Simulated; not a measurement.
# CH7BClOP, SMILES O[B@@H-]([PH3+])CCl: energies of removing a hydrogen

Program: the program's Python interface.

Typed at the interpreter:
```pycon
>>> import dft as az
>>> def energy(molecule, charge=0, unpaired=0):
...     calc = molecule.calculation().basis(gaussian='def2-SVPD').functional('hf')
...     if charge:
...         calc = calc.charge(charge)
...     if unpaired:
...         calc = calc.spin('collinear', total=unpaired)
...     return calc.run().report['free_energy_ev']
...
>>> def without(molecule, index):
...     rest = az.Crystal.molecule()
...     for i, site in enumerate(molecule.cartesian_sites):
...         if i != index:
...             rest = rest.atom(site.symbol, site.position_ang)
...     return rest
...
>>> geometry_ang = [
...     ('O', [-0.0386, -1.7563, 0.4757]),
...     ('B', [-0.2832, -0.3042, 0.3963]),
...     ('P', [1.3749, 0.6023, 0.1892]),
...     ('C', [-1.2456, 0.002, -0.8529]),
...     ('Cl', [-1.8857, 1.6627, -0.7633]),
...     ('H', [0.3232, -1.9219, 1.3839]),
...     ('H', [-0.8105, 0.0716, 1.4004]),
...     ('H', [1.9486, 0.2576, -1.0493]),
...     ('H', [2.2455, 0.2266, 1.2295]),
...     ('H', [1.1616, 1.9929, 0.2381]),
...     ('H', [-0.6905, -0.1267, -1.8058]),
...     ('H', [-2.0998, -0.7067, -0.8419]),
... ]
>>> mol = az.Crystal.molecule()
>>> for symbol, xyz in geometry_ang:
...     mol = mol.atom(symbol, xyz)
...
>>> whole = energy(mol, 0)
>>> hydrogen = energy(az.Crystal.molecule().atom('H', (0, 0, 0)), 0, 1)
>>> print(f'E(molecule) = {whole:.5f} eV, E(H) = {hydrogen:.5f} eV')
E(molecule) = -25616.36910 eV, E(H) = -13.58606 eV
>>> for index in [5, 6, 9]:
...     radical = energy(without(mol, index), 0, 1)
...     print(f'H{index}: homolysis {(radical + hydrogen - whole):.3f} eV')
...
H5: homolysis 3.407 eV
H6: homolysis 3.417 eV
H9: homolysis 3.221 eV
```

Reading the output:
- Total energies depend on the basis set; only differences at equal settings carry meaning.
- The geometry is a force-field or estimated start, not a minimum of this method, and the basis set is short of its limit. All parts are taken at fixed geometry, without zero-point energy.
- Hartree-Fock leaves correlation out, so bond, atomisation and ionisation energies come out well too low.
- It ran for 48 s on 1 thread of Arm Neoverse V2, on a shared host, peak memory 0.77 GiB.
